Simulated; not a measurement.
# YTiO3: a trial structure relaxed

Aim: relax a trial structure of YTiO3 and see where it ends.

Method: DFT PBE, scalar-relativistic, plane waves, PAW.

## 1. The structure to begin with

Symmetry: P4/mmm, No. 123, tetragonal system. The conventional cell has a = 3.592 Å, b = 3.592 Å, c = 5.058 Å, α = 90.00°, β = 90.00°, γ = 90.00°. Y (site symmetry 4/mmm) is surrounded by 4 O at 1.80 Å. Around Ti (site symmetry 4/mmm) lie 2 Y at 2.53 Å. Around O (site symmetry 4/mmm) lie 4 O at 1.80 Å. O (site symmetry mmm) is surrounded by 2 Y at 1.80 Å and 2 O at 1.80 Å.

Coordinates:

```
CELL_PARAMETERS angstrom
3.59194 0.00000 0.00000
0.00000 3.59194 0.00000
0.00000 0.00000 5.05804
ATOMIC_POSITIONS crystal
Y 0.50000 0.50000 0.00000
Ti 0.50000 0.50000 0.50000
O 0.00000 0.00000 0.00000
O 0.00000 0.50000 0.00000
O 0.50000 0.00000 0.00000
```

The cell is invented: random cell by space group and Wyckoff sites (P4/mmm, No. 123). Its size is a rough estimate.

## 2. The guess as it stands, on a coarse mesh

input.yaml

```yaml
crystal:
  lattice:
    - [3.59194039, 0.0, 0.0]
    - [0.0, 3.59194039, 0.0]
    - [0.0, 0.0, 5.05803963]
  atoms:
    - { symbol: "Y", position: [0.5, 0.5, 0.0] }
    - { symbol: Ti, position: [0.5, 0.5, 0.5], spin: 1.0 }
    - { symbol: O, position: [0.0, 0.0, 0.0] }
    - { symbol: O, position: [0.0, 0.5, 0.0] }
    - { symbol: O, position: [0.5, 0.0, 0.0] }
basis:
  ecutwfc: 420
kpoints:
  mp_grid: { grid: [6, 6, 4] }
hamiltonian:
  xc: pbe
scf:
  occupations: { method: gaussian, width: 0.1 }
  lower_state_search: "off"
output:
  forces: true
  stress: true
  eigenvalues: true
  populations: true
magnetization:
  spin_polarized: true
```

The run is started by

```
$ dft run input.yaml --threads 1 --pin off --max-ram 2560MiB --backend cpu --events-out ev --progress --plain --runs-dir out
```

Output (excerpt; [...] marks lines left out):

```text
[...]
SCF converged after 19 iterations
Magnetization: 3.3463 μB (22.1731 up, 18.8269 down)
Absolute magnetization: 3.3470 μB (∫|ρ↑−ρ↓|, with the PAW one-centre terms)
Spin contamination: 0.0341 ħ² per cell (⟨S²⟩ above its minimum at these occupations)
Per-site moments (μB) at R_I (Å): [(0.08085664678375533, 0.7408377054375), (1.9248245606097656, 1.0432206736875), (0.008159908857264381, 0.7408377054375), (0.11824270830938985, 0.7408377054375), (0.11824270830938993, 0.7408377054375)]
Free energy (F): -8033.420175 eV
[...]
E sigma→0 (E₀):  -8033.406267 eV
Entropy (-TS):   -0.027816 eV (-5.563 meV/atom)
Fermi energy:    10.905170 eV
[...]
--- Forces (eV/Å), atoms counted from 1 ---
[...]
  atom   3  O     -0.00000000     0.00000000     0.00000000
  atom   4  O      0.00000000     0.00000000     0.00000000
  atom   5  O      0.00000000     0.00000000     0.00000000
[...]
--- Stress (GPa, compression-positive) ---
      128.509747       0.000000       0.000000
        0.000000     128.509747       0.000000
        0.000000       0.000000      33.761469
  P = ⅓ Tr σ = 96.9270 GPa (969.270 kbar)
--- Band table (eV; the first three rows and the last of 60) ---
[... band rows left out ...]
[...]
--- Löwdin populations: 5 sites ---
  site symbol       q [e]    m [muB]
     0      Y     10.5966     0.2666
     1     Ti     11.4561     2.7473
     2      O      6.2645     0.0033
     3      O      6.2370     0.1277
     4      O      6.2370     0.1277
  spilling = 0.005093 (of n_electrons = 41.000000)
```

Wall time 15 s (1 thread of Arm Neoverse V1, shared host); peak memory 0.39 GiB.

Per atom:

```csv
atom,moment in the atom's sphere (μB),Löwdin electrons
Y1,0.08,10.60
Ti2,1.92,11.46
O3,0.01,6.26
O4,0.12,6.24
O5,0.12,6.24
```

The Löwdin counts miss 0.21 of the 41 electrons, which the atomic orbitals do not span, so they are no charges.

Read-out: pressure 96.9 GPa, largest force 0.00 eV/Å, gap on this mesh none (metal). A guess like this is first relaxed loosely on the coarse mesh.

[end of part 1 of 3]
